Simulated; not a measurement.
# AlB2Ru2: one candidate of a structure search

The task: take a trial cell of AlB2Ru2 to zero force and stress.

Computed with an electronic-structure code (DFT PBE, scalar-relativistic, plane waves, PAW, unless a step's input says otherwise).

### Step 1. Starting point

Symmetry: P-3m1, No. 164, trigonal system. Conventional cell: a = 3.640 Å, b = 3.640 Å, c = 5.739 Å, α = 90.00°, β = 90.00°, γ = 120.00°. Around Al (site symmetry -3m) lie 6 B at 2.58 Å and 6 Ru at 2.93 Å. B (site symmetry 3m) has 4 Ru at 2.17 to 2.20 Å and 3 Al at 2.58 Å in its first shell of neighbours. Around Ru (site symmetry 3m) lie 4 B at 2.17 to 2.20 Å.

Coordinates:

```
CELL_PARAMETERS angstrom
3.64043 0.00000 0.00000
-1.82021 3.15270 0.00000
0.00000 0.00000 5.73907
ATOMIC_POSITIONS crystal
Al 0.00000 0.00000 0.00000
B 0.33333 0.66667 0.26020
B 0.66667 0.33333 0.73980
Ru 0.33333 0.66667 0.64420
Ru 0.66667 0.33333 0.35580
```

Recipe of the guess: species swapped into a database cell of TbAl2Si2 (P-3m1, No. 164), with Al on the Tb sites, Ru on the Al sites and B on the Si sites. Lengths come from tabulated atomic sizes and are only a guess.

### Step 2. A first look at the guess

File input.yaml:

```yaml
crystal:
  lattice:
    - [3.64042715, 0.0, 0.0]
    - [-1.82021357, 3.15270239, 0.0]
    - [0.0, 0.0, 5.73906743]
  atoms:
    - { symbol: Al, position: [0.0, 0.0, 0.0] }
    - { symbol: B, position: [0.33333333, 0.66666667, 0.26019999] }
    - { symbol: B, position: [0.66666667, 0.33333333, 0.73980001] }
    - { symbol: Ru, position: [0.33333333, 0.66666667, 0.64420003] }
    - { symbol: Ru, position: [0.66666667, 0.33333333, 0.35579997] }
basis:
  ecutwfc: 420
kpoints:
  mp_grid: { grid: [6, 6, 4] }
hamiltonian:
  xc: pbe
scf:
  occupations: { method: gaussian, width: 0.1 }
  lower_state_search: "off"
output:
  forces: true
  stress: true
  eigenvalues: true
```

Command:

```console
dft run input.yaml --threads 1 --pin off --max-ram 2560MiB --backend cpu --events-out ev --progress --plain --runs-dir out
```

Output, shortened:

```text
Warning: RAYON_NUM_THREADS=1 ignored (pool sized by the plan → 1); use --threads N
[...]
Pseudopotentials: kind: paw
Pseudopotential: Al, paw, valence charge 3, recommended cutoff 420 eV (normal), Al.paw
Pseudopotential: B, paw, valence charge 3, recommended cutoff 420 eV (normal), B.paw
Pseudopotential: Ru, paw, valence charge 16, recommended cutoff 420 eV (normal), Ru.paw
Functional definition: PBE
[...]
Crystal: 5 atoms, lattice volume = 65.868 Å³
Basis set: ecut = 420 eV, 1267 PW (Γ), exchange–correlation on 50×50×80 points (8 copies of the dense FFT grid, shifted against one another)
Bands: 26, of which v1, the nominal top of the filled ones, is band 21 counted from 1 (20 counted from 0)
Symmetry: 12 space group operations
Space group: P-3m1 (ITA 164), of the structure as read, at distance tolerance 4.0e-5 Å
k-points: 24 of 144
[...]
SCF iter   1: F=—  HF=-12606.432785 eV  |F-HF|=—  |Δ(HF+E_count)|=         —  Δρ=5.97e-3  dr2=1.71e-2  ethr=1.77e-3  ⟨swp⟩=5.3  Hψ=2447  notcnv=0
[...]
SCF iter   7: F=-12606.431958 eV  HF=-12606.431958 eV  |F-HF|=5.40e-10  |Δ(HF+E_count)|=   1.25e-8  Δρ=5.18e-6  dr2=1.97e-8  ethr=2.44e-10  ⟨swp⟩=6.7  Hψ=2503  notcnv=0
[...]
SCF converged after 7 iterations
Free energy (F): -12606.431958 eV
[...]
E sigma→0 (E₀):  -12606.422897 eV
Entropy (-TS):   -0.018122 eV (-3.624 meV/atom)
Fermi energy:    13.184306 eV
[...]
--- Forces (eV/Å), atoms counted from 1 ---
  atom   1  Al    -0.00000000     0.00000000     0.00000000
  atom   2  B     -0.00000000    -0.00000000     0.69068415
  atom   3  B      0.00000000     0.00000000    -0.69068415
  atom   4  Ru     0.00000000     0.00000000     2.49250793
  atom   5  Ru    -0.00000000    -0.00000000    -2.49250793
[...]
--- Stress (GPa, compression-positive) ---
      -17.334439      -0.000000      -0.000000
       -0.000000     -17.334439      -0.000000
       -0.000000      -0.000000      -9.350652
  P = ⅓ Tr σ = -14.6732 GPa (-146.732 kbar)
--- Band table (eV; the first three rows and the last of 24) ---
  k-point 0: bands = ["-59.3604", "-59.2661", "-29.5114", "-29.5114", "-29.3403", "-29.3034", "-29.3034", "-29.0662", "2.8110", "5.2013", "8.0013", "8.6911", "8.6911", "9.1720", "9.1720", "10.0658", "11.2063", "11.2063", "12.8329", "13.1157", "13.1157", "17.8307", "17.9194", "17.9194", [...]
[...]
```

Wall time 4.5 s (1 thread of Intel Xeon at 2.50GHz (Skylake/Cascade Lake), shared host); peak memory 0.36 GiB.

From the probe: pressure -14.7 GPa, largest force 2.49 eV/Å, gap on this mesh none (metal). A guess like this is first relaxed loosely on the coarse mesh.

### Step 3. A loose first relaxation

input.yaml: that of step 2 with these lines changed.

```diff
@@ -24 +24,6 @@
   eigenvalues: true
+relax:
+  adjacent_minimum: "off"
+  f_tol: 0.04
+  max_steps: 70
+  cell: { stress_tol: 0.4 }
```

Command:

```console
dft run input.yaml --threads 1 --pin off --max-ram 2560MiB --backend cpu --events-out ev --progress --plain --runs-dir out
```

Output:

```text
Warning: RAYON_NUM_THREADS=1 ignored (pool sized by the plan → 1); use --threads N
Engine: dft, x86_64-unknown-linux-gnu
[... 5 set-up lines as earlier in the session ...]
  parameter kappa = 0.804
  parameter beta = 0.06672455060314922
  exchange = pbe_x(kappa = kappa, mu = beta*pi^2/3)
  correlation = pbe_c(beta = beta)
Crystal: 5 atoms, lattice volume = 65.868 Å³
Basis set: ecut = 420 eV, 1267 PW (Γ), exchange–correlation on 50×50×80 points (8 copies of the dense FFT grid, shifted against one another)
Bands: 26, of which v1, the nominal top of the filled ones, is band 21 counted from 1 (20 counted from 0)
[... 2 set-up lines as earlier in the session ...]
k-points: 24 of 144
Non-local potential: Al, projectors of the file, l = 0: 2, l = 1: 2, l = 2: 1
Non-local potential: B, projectors of the file, l = 0: 2, l = 1: 2, l = 2: 1
Non-local potential: Ru, projectors of the file, l = 0: 3, l = 1: 2, l = 2: 2, l = 3: 1
PAW form: soft (Blöchl's): semilocal exchange-correlation on the pseudo side does not see the compensation charge
PAW one-centre angular grid: Al, 110 points (default); XC on 64 Gauss nodes
PAW one-centre angular grid: B, 110 points (default); XC on 64 Gauss nodes
PAW one-centre angular grid: Ru, 590 points (default); XC on 64 Gauss nodes
Initial density: superposition of atomic densities (neutral atoms: chi_scale 0, normalization atom), corrected by the library's trained network
Initial wavefunctions: pseudopotential atomic-orbital guess
Functional: x = pbe(κ = 0.804, μ = 0.2195149727645171), c = pbe(β = 0.06672455060314922)
SCF iter   1: F=—  HF=-12606.432785 eV  |F-HF|=—  |Δ(HF+E_count)|=         —  Δρ=5.97e-3  dr2=1.71e-2  ethr=1.77e-3  ⟨swp⟩=5.3  Hψ=2447  notcnv=0
preconditioner: auto → Kerker (q_TF=auto, 2.521 Å⁻¹)  [metal: Δε(μ)=0.026 eV  Ē_g=6.180 eV  σ=0.100 eV  W_gap=0.15  n_scr=22 (ndim 8)  ℏωp=22.9 eV  f_vac=0.000  D(μ)=3.55/eV (n_scr^D=34)]
SCF iter   2: F=—  HF=-12606.432775 eV  |F-HF|=—  |Δ(HF+E_count)|=   1.02e-5  Δρ=3.06e-3  dr2=6.28e-3  ethr=4.18e-5  ⟨swp⟩=2.4  Hψ=1042  notcnv=0
SCF iter   3: F=—  HF=-12606.432037 eV  |F-HF|=—  |Δ(HF+E_count)|=   7.38e-4  Δρ=4.41e-4  dr2=3.93e-4  ethr=1.53e-5  ⟨swp⟩=2.5  Hψ=922  notcnv=0
SCF iter   4: F=—  HF=-12606.431946 eV  |F-HF|=—  |Δ(HF+E_count)|=   9.05e-5  Δρ=1.35e-4  dr2=1.82e-5  ethr=9.58e-7  ⟨swp⟩=2.0  Hψ=884  notcnv=0
SCF iter   5: F=—  HF=-12606.431958 eV  |F-HF|=—  |Δ(HF+E_count)|=   1.22e-5  Δρ=4.65e-5  dr2=2.52e-6  ethr=4.44e-8  ⟨swp⟩=2.6  Hψ=994  notcnv=0
SCF iter   6: F=—  HF=-12606.431958 eV  |F-HF|=—  |Δ(HF+E_count)|=   1.53e-7  Δρ=1.53e-5  dr2=1.91e-7  ethr=6.14e-9  ⟨swp⟩=2.4  Hψ=877  notcnv=0
SCF iter   7: F=-12606.431958 eV  HF=-12606.431958 eV  |F-HF|=5.35e-10  |Δ(HF+E_count)|=   1.24e-8  Δρ=5.19e-6  dr2=1.97e-8  ethr=2.44e-10  ⟨swp⟩=6.7  Hψ=2501  notcnv=0
SCF 1 converged in 7 iterations: F = -12606.431958 eV  dr2 = 1.97e-8
relax step   1: F+E_penalty+E_count = -12606.43195812 eV  Δ(F+E_penalty+E_count) = +0.000e0 eV  max|allowed force component| = 2.493e0 eV/Å  Δτ_max = 0.0000 Å  P = -14.673 GPa  Ω = 65.868 Å³  (7 SCF iters, dr2 threshold 1.00e-7 eV, accepted)
Crystal: 5 atoms, lattice volume = 59.842 Å³
Basis set: ecut = 420 eV, 1141 PW (Γ), exchange–correlation on 50×50×80 points (8 copies of the dense FFT grid, shifted against one another)
Initial density: handed on by an earlier stage of this run
Initial wavefunctions: those handed on with the density
iter 1 solved again at ethr=9.06e-4 eV; its pass at ethr=3.10e-3 eV (dr2=3.71e-1 eV) is discarded
SCF iter   1: F=—  HF=-12607.338916 eV  |F-HF|=—  |Δ(HF+E_count)|=         —  Δρ=2.38e-2  dr2=3.72e-1  ethr=9.06e-4  ⟨swp⟩=1.0  Hψ=3603  notcnv=0
preconditioner: auto → Kerker (q_TF=auto, 2.562 Å⁻¹)  [metal: Δε(μ)=0.046 eV  Ē_g=6.783 eV  σ=0.100 eV  W_gap=0.26  n_scr=22 (ndim 8)  ℏωp=24.0 eV  f_vac=0.000  D(μ)=1.76/eV (n_scr^D=10)]
SCF iter   2: F=—  HF=-12607.283173 eV  |F-HF|=—  |Δ(HF+E_count)|=   5.57e-2  Δρ=1.16e-2  dr2=9.32e-2  ethr=9.06e-4  ⟨swp⟩=2.0  Hψ=735  notcnv=0
SCF iter   3: F=—  HF=-12607.266425 eV  |F-HF|=—  |Δ(HF+E_count)|=   1.67e-2  Δρ=2.10e-3  dr2=4.52e-3  ethr=2.27e-4  ⟨swp⟩=2.5  Hψ=943  notcnv=0
SCF iter   4: F=—  HF=-12607.265650 eV  |F-HF|=—  |Δ(HF+E_count)|=   7.76e-4  Δρ=5.21e-4  dr2=2.74e-4  ethr=1.10e-5  ⟨swp⟩=2.5  Hψ=891  notcnv=0
SCF iter   5: F=—  HF=-12607.265618 eV  |F-HF|=—  |Δ(HF+E_count)|=   3.22e-5  Δρ=1.83e-4  dr2=5.20e-5  ethr=6.68e-7  ⟨swp⟩=2.5  Hψ=879  notcnv=0
SCF iter   6: F=—  HF=-12607.265612 eV  |F-HF|=—  |Δ(HF+E_count)|=   5.27e-6  Δρ=6.63e-5  dr2=2.00e-6  ethr=1.27e-7  ⟨swp⟩=2.3  Hψ=901  notcnv=0
SCF iter   7: F=-12607.265612 eV  HF=-12607.265612 eV  |F-HF|=3.35e-8  |Δ(HF+E_count)|=   5.47e-8  Δρ=1.57e-5  dr2=9.61e-8  ethr=1.22e-9  ⟨swp⟩=5.2  Hψ=2763  notcnv=0
SCF 2 converged in 7 iterations: F = -12607.265612 eV  dr2 = 9.61e-8
relax step   2: F+E_penalty+E_count = -12607.26561240 eV  Δ(F+E_penalty+E_count) = -8.337e-1 eV  max|allowed force component| = 1.101e0 eV/Å  Δτ_max = 0.1421 Å  P = -1.639 GPa  Ω = 59.842 Å³  energy of the carried Pulay correction = +4.491e-3 eV  (7 SCF iters, dr2 threshold 5.00e-7 eV, accepted)
Crystal: 5 atoms, lattice volume = 59.034 Å³
iter 1 solved again at ethr=1.27e-4 eV; its pass at ethr=3.10e-3 eV (dr2=5.19e-2 eV) is discarded
SCF iter   1: F=—  HF=-12607.337532 eV  |F-HF|=—  |Δ(HF+E_count)|=         —  Δρ=1.12e-2  dr2=5.15e-2  ethr=1.27e-4  ⟨swp⟩=1.0  Hψ=3187  notcnv=0
preconditioner: auto → Resta (q_TF=auto, 2.567 Å⁻¹)  ε∞=13.4  [insulator: Δε(μ)=0.154 eV  Ē_g=6.870 eV  σ=0.100 eV  W_gap=0.72  n_scr=22 (ndim 8)  ℏωp=24.2 eV  f_vac=0.000  D(μ)=1.06/eV (n_scr^D=2)  ε∞_Penn≈13.4]
SCF iter   2: F=—  HF=-12607.327503 eV  |F-HF|=—  |Δ(HF+E_count)|=   1.00e-2  Δρ=5.80e-3  dr2=1.57e-2  ethr=1.25e-4  ⟨swp⟩=1.0  Hψ=624  notcnv=0
SCF iter   3: F=—  HF=-12607.324391 eV  |F-HF|=—  |Δ(HF+E_count)|=   3.11e-3  Δρ=9.53e-4  dr2=5.48e-4  ethr=3.82e-5  ⟨swp⟩=2.4  Hψ=985  notcnv=0
SCF iter   4: F=—  HF=-12607.324292 eV  |F-HF|=—  |Δ(HF+E_count)|=   9.89e-5  Δρ=1.82e-4  dr2=1.71e-5  ethr=1.34e-6  ⟨swp⟩=2.0  Hψ=972  notcnv=0
SCF iter   5: F=—  HF=-12607.324280 eV  |F-HF|=—  |Δ(HF+E_count)|=   1.21e-5  Δρ=4.96e-5  dr2=2.21e-6  ethr=4.18e-8  ⟨swp⟩=2.6  Hψ=961  notcnv=0
SCF iter   6: F=-12607.324279 eV  HF=-12607.324279 eV  |F-HF|=4.28e-8  |Δ(HF+E_count)|=   4.01e-7  Δρ=1.73e-5  dr2=1.55e-7  ethr=1.22e-9  ⟨swp⟩=5.3  Hψ=2794  notcnv=0
SCF 3 converged in 6 iterations: F = -12607.324279 eV  dr2 = 1.55e-7
relax step   3: F+E_penalty+E_count = -12607.32427906 eV  Δ(F+E_penalty+E_count) = -5.867e-2 eV  max|allowed force component| = 5.282e-1 eV/Å  Δτ_max = 0.0933 Å  P = +0.589 GPa  Ω = 59.034 Å³  energy of the carried Pulay correction = +5.126e-3 eV  (6 SCF iters, dr2 threshold 5.00e-7 eV, accepted)
[... from here on, the SCF cycles and remarks between the steps are left out ...]
relax step   4: F+E_penalty+E_count = -12607.34061837 eV  Δ(F+E_penalty+E_count) = -1.634e-2 eV  max|allowed force component| = 2.110e-2 eV/Å  Δτ_max = 0.0241 Å  P = +0.043 GPa  Ω = 59.065 Å³  energy of the carried Pulay correction = +5.101e-3 eV  (6 SCF iters, dr2 threshold 5.00e-7 eV, accepted)
relax step   5: F+E_penalty+E_count = -12607.34486013 eV  Δ(F+E_penalty+E_count) = -4.242e-3 eV  max|allowed force component| = 2.931e-2 eV/Å  Δτ_max = 0.0065 Å  P = +0.127 GPa  Ω = 58.903 Å³  energy of the carried Pulay correction = +5.230e-3 eV  (6 SCF iters, dr2 threshold 5.00e-7 eV, accepted)
relax step   6: F+E_penalty+E_count = -12607.35077353 eV  Δ(F+E_penalty+E_count) = -5.913e-3 eV  max|allowed force component| = 1.590e-2 eV/Å  Δτ_max = 0.0089 Å  P = +0.213 GPa  Ω = 58.694 Å³  energy of the carried Pulay correction = +5.395e-3 eV  (6 SCF iters, dr2 threshold 5.00e-7 eV, accepted)
relax step   7: F+E_penalty+E_count = -12607.35671508 eV  Δ(F+E_penalty+E_count) = -5.942e-3 eV  max|allowed force component| = 1.250e-2 eV/Å  Δτ_max = 0.0065 Å  P = +0.104 GPa  Ω = 58.561 Å³  energy of the carried Pulay correction = +5.501e-3 eV  (6 SCF iters, dr2 threshold 5.00e-7 eV, accepted)
relax step   8: F+E_penalty+E_count = -12607.36265895 eV  Δ(F+E_penalty+E_count) = -5.944e-3 eV  max|allowed force component| = 2.216e-2 eV/Å  Δτ_max = 0.0077 Å  P = +0.162 GPa  Ω = 58.379 Å³  energy of the carried Pulay correction = +5.647e-3 eV  (6 SCF iters, dr2 threshold 5.00e-7 eV, accepted)
relax step   9: F+E_penalty+E_count = -12607.38409396 eV  Δ(F+E_penalty+E_count) = -2.144e-2 eV  max|allowed force component| = 1.683e-1 eV/Å  Δτ_max = 0.0525 Å  P = +0.543 GPa  Ω = 57.342 Å³  energy of the carried Pulay correction = +6.483e-3 eV  (6 SCF iters, dr2 threshold 5.00e-7 eV, accepted)
relax step  10: F+E_penalty+E_count = -12607.39042103 eV  Δ(F+E_penalty+E_count) = -6.327e-3 eV  max|allowed force component| = 8.252e-2 eV/Å  Δτ_max = 0.0346 Å  P = -0.158 GPa  Ω = 57.166 Å³  energy of the carried Pulay correction = +6.626e-3 eV  (6 SCF iters, dr2 threshold 5.00e-7 eV, accepted)
relax step  11: F+E_penalty+E_count = -12607.39171062 eV  Δ(F+E_penalty+E_count) = -1.290e-3 eV  max|allowed force component| = 1.211e-2 eV/Å  Δτ_max = 0.0142 Å  P = +0.124 GPa  Ω = 57.027 Å³  energy of the carried Pulay correction = +6.739e-3 eV  (6 SCF iters, dr2 threshold 4.28e-7 eV, accepted)
Basis set: ecut = 420 eV, 1097 PW (Γ), exchange–correlation on 50×50×72 points (8 copies of the dense FFT grid, shifted against one another)
Initial wavefunctions: pseudopotential atomic-orbital guess (no wavefunctions were taken with the density)
iter 1 solved again at ethr=3.19e-7 eV; its pass at ethr=3.10e-3 eV (dr2=1.31e-4 eV) is discarded
SCF iter   1: F=—  HF=-12607.388233 eV  |F-HF|=—  |Δ(HF+E_count)|=         —  Δρ=4.00e-4  dr2=1.22e-5  ethr=3.19e-7  ⟨swp⟩=3.0  Hψ=4091  notcnv=0
preconditioner: auto → Resta (q_TF=auto, 2.582 Å⁻¹)  ε∞=13.7  [insulator: Δε(μ)=0.217 eV  Ē_g=6.910 eV  σ=0.100 eV  W_gap=0.87  n_scr=20 (ndim 8)  ℏωp=24.6 eV  f_vac=0.000  D(μ)=0.41/eV (n_scr^D=0)  ε∞_Penn≈13.7]
SCF iter   2: F=—  HF=-12607.388175 eV  |F-HF|=—  |Δ(HF+E_count)|=   5.81e-5  Δρ=2.03e-4  dr2=2.76e-6  ethr=2.99e-8  ⟨swp⟩=2.0  Hψ=1115  notcnv=0
SCF iter   3: F=—  HF=-12607.388181 eV  |F-HF|=—  |Δ(HF+E_count)|=   6.03e-6  Δρ=1.92e-5  dr2=3.65e-8  ethr=6.72e-9  ⟨swp⟩=2.6  Hψ=1118  notcnv=0
iter 4 did not close the SCF: its close was put off for the readings that it lacked (scf_convergence_deferred on its scf_iter line)
SCF iter   4: F=-12607.388181 eV  HF=-12607.388181 eV  |F-HF|=1.93e-10  |Δ(HF+E_count)|=   6.04e-8  Δρ=1.48e-6  dr2=4.33e-10  ethr=8.91e-11  ⟨swp⟩=2.3  Hψ=972  notcnv=0
iter 5 did not close the SCF: its close was put off for the readings that it lacked (scf_convergence_deferred on its scf_iter line)
SCF iter   5: F=-12607.388181 eV  HF=-12607.388181 eV  |F-HF|=3.64e-12  |Δ(HF+E_count)|=  2.11e-10  Δρ=2.84e-7  dr2=3.18e-11  ethr=1.06e-12  ⟨swp⟩=2.5  Hψ=1072  notcnv=0
SCF iter   6: F=-12607.388181 eV  HF=-12607.388181 eV  |F-HF|=1.82e-12  |Δ(HF+E_count)|=  1.82e-12  Δρ=5.54e-8  dr2=1.80e-12  ethr=1.00e-12  ⟨swp⟩=1.9  Hψ=1487  notcnv=0
SCF 12 converged in 6 iterations: F = -12607.388181 eV  dr2 = 1.80e-12
relax step  12: F+E_penalty+E_count = -12607.38818145 eV  Δ(F+E_penalty+E_count) = +3.529e-3 eV  max|allowed force component| = 1.166e-2 eV/Å  Δτ_max = 0.0000 Å  P = +0.090 GPa  Ω = 57.027 Å³  stress off target by 1.92e-1 GPa  SCF on the basis re-selected at this cell (its energy is not comparable with the rows above)  (6 SCF iters)
basis re-selected at this cell: Δ(F+E_penalty+E_count) = +3.529e-3 eV, ΔP = -0.034 GPa vs the last step (what re-selecting the basis moved, of the pressure what is left beyond the Pulay correction that the steps carried, after the strain that the cell walked since its last selection, with what the two solves' SCF thresholds leave and, on support functions, any second-order correction that the steps lacked; it is no measure of the basis error at this ecutwfc). The dense FFT grid was sized anew with the basis: this SCF ran on 25×25×36 points, the steps before it on 25×25×40, so part of this shift can come from that change (see relax.cell in the input reference). This SCF's stress stands 1.92e-1 GPa from its target on what of the cell is left free (relax.cell.stress_tol is 4.00e-1 GPa) and its largest allowed force component is 1.17e-2 eV/Å (relax.f_tol is 4.00e-2 eV/Å): within both
SCF converged after 6 iterations
Free energy (F): -12607.388181 eV
Harris-Foulkes:  -12607.388181 eV  (|F-HF|=1.82e-12)
Internal energy: -12607.386126 eV  (E = F + TS)
E sigma→0 (E₀):  -12607.387154 eV
Entropy (-TS):   -0.002055 eV (-0.411 meV/atom)
Fermi energy:    15.916359 eV
--- Per-component energies (eV) ---
  E_band       = -252.072512
  E_kinetic    = 1154.079711
  E_local      = -3736.187211  (includes V_loc(G=0)·N_el)
  E_nonlocal   = 722.511549
  E_hartree    = 1324.117220
  E_xc         = -486.509338
  E_vxc        = -585.645977  (∫ρ·V_xc dr)
  E_paw        = -7547.831430  (= ΣΔE_a)
  E_vpaw       = -455.064701  (= ΣTr[D̂ρ^β])
  E_aug_tail   = -0.000352  (compensation charges beyond the density's cutoff)
  E_ewald      = -4037.566275
  E_smearing   = -0.002055  (= −TS)
  E_closure    = -0.000000  (closes the sum)
  Σ components = -12607.388181   (vs F -12607.388181, Δ=0.00e0)
--- Forces (eV/Å), atoms counted from 1 ---
  atom   1  Al     0.00000000    -0.00000000     0.00000000
  atom   2  B     -0.00000000    -0.00000000     0.01146713
  atom   3  B      0.00000000     0.00000000    -0.01146713
  atom   4  Ru    -0.00000000    -0.00000000     0.01166239
  atom   5  Ru     0.00000000     0.00000000    -0.01166239
  max |Σ_I F_I| component: 5.32e-17 eV/Å
--- Stress (GPa, compression-positive) ---
        0.191566       0.000000       0.000000
        0.000000       0.191566      -0.000000
        0.000000      -0.000000      -0.113265
  P = ⅓ Tr σ = 0.0900 GPa (0.900 kbar)
--- Band table (eV; the first three rows and the last of 24) ---
  k-point 0: bands = ["-56.6077", "-56.5598", "-26.7353", "-26.7180", "-26.7180", "-26.6061", "-26.6061", "-26.5185", "4.2328", "7.5202", "11.0722", "11.0722", "11.2008", "11.4293", "11.4293", "13.0773", "13.0773", "14.5772", "14.8571", "14.8571", "15.6933", "19.1317", "20.2997", "20.3448", "20.3448", "21.3298"]
  k-point 1: bands = ["-56.6071", "-56.5605", "-26.7242", "-26.7160", "-26.7160", "-26.6081", "-26.6081", "-26.5300", "4.5749", "7.2481", "10.4512", "10.9050", "10.9050", "11.2069", "11.2069", "13.6223", "13.6223", "13.9336", "15.0289", "15.0289", "17.1146", "19.4035", "20.3261", "20.3261", "20.5751", "21.3569"]
  k-point 2: bands = ["-56.6064", "-56.5612", "-26.7139", "-26.7139", "-26.7116", "-26.6103", "-26.6103", "-26.5429", "5.1073", "6.6875", "10.0646", "10.8042", "10.8042", "10.9890", "10.9890", "13.3796", "14.3414", "14.3414", "14.9340", "14.9340", "18.2396", "19.9606", "20.3174", "20.9008", "20.9008", "20.9157"]
  k-point 23: bands = ["-56.5820", "-56.5820", "-26.7689", "-26.7689", "-26.7610", "-26.6112", "-26.5406", "-26.5406", "8.1555", "8.1555", "9.0427", "10.0934", "10.0934", "11.7514", "12.6998", "12.6998", "12.8199", "13.9311", "14.3686", "15.8026", "15.8026", "16.0685", "16.0685", "18.1334", "21.3433", "21.3433"]
--- Relaxed structure (11 steps of the walk, 11 accepted, 1 SCFs on fresh bases) ---
  F+E_penalty+E_count = -12607.38818145 eV   max|allowed force component| = 1.166e-2 eV/Å   (the final SCF, on the basis selected at the relaxed cell)
  cell:  # Å, volume = 57.0271 Å³
    - [3.6812880131280417, -2.919152812493696e-9, -9.573057116288602e-18]
    - [-1.8406440040359602, 3.1880889394756022, -9.573057116288687e-18]
    - [-1.5091751087257793e-17, -2.6139679610444172e-17, 4.859044564800569]
  atoms:
    - { symbol: Al, position: [-1.4965341669903352e-33, 4.6484320158039607e-35, 3.3249231636480176e-19] }
    - { symbol: B, position: [0.3333333333333334, 0.6666666666666669, 0.2384642509620397] }
    - { symbol: B, position: [0.6666666666666665, 0.3333333333333333, 0.7615357490379604] }
    - { symbol: Ru, position: [0.3333333333333334, 0.6666666666666669, 0.6929528042516298] }
    - { symbol: Ru, position: [0.6666666666666665, 0.3333333333333333, 0.30704719574837047] }
```

It took 59 s on 1 thread of Intel Xeon at 2.50GHz (Skylake/Cascade Lake), shared host; peak memory 0.38 GiB.

Relaxation path:

```
step  E - E(step 1) (eV/cell)  largest force component (eV/Å)  pressure (GPa)  volume (Å³)
   1                   0.0000                          2.4925          -14.67        65.87
   2                  -0.8337                          1.1015           -1.64        59.84
   3                  -0.8923                          0.5282            0.59        59.03
   4                  -0.9087                          0.0211            0.04        59.06
   5                  -0.9129                          0.0293            0.13        58.90
   6                  -0.9188                          0.0159            0.21        58.69
   7                  -0.9248                          0.0125            0.10        58.56
   8                  -0.9307                          0.0222            0.16        58.38
   9                  -0.9521                          0.1683            0.54        57.34
  10                  -0.9585                          0.0825           -0.16        57.17
  11                  -0.9598                          0.0121            0.12        57.03
  12                  -0.9562                          0.0117            0.09        57.03
```

Step 1 is the start. Step 12 repeats the geometry before it on a plane-wave basis chosen anew for that cell, so its energy need not be comparable with the rows above.

|  | before | after | change |
| --- | --- | --- | --- |
| a (Å) | 3.640 | 3.681 | +1.1 % |
| b (Å) | 3.640 | 3.681 | +1.1 % |
| c (Å) | 5.739 | 4.859 | -15.3 % |
| volume (Å³/atom) | 13.17 | 11.41 | -13.4 % |
| shortest distance (Å) | 2.172 | 2.151 | -1.0 % |
| space group (0.01 Å) | P-3m1 | P-3m1 | same |

The run keeps the 12 symmetry operations of the start, so it could not have lowered the symmetry.

[end of part 1 of 2]
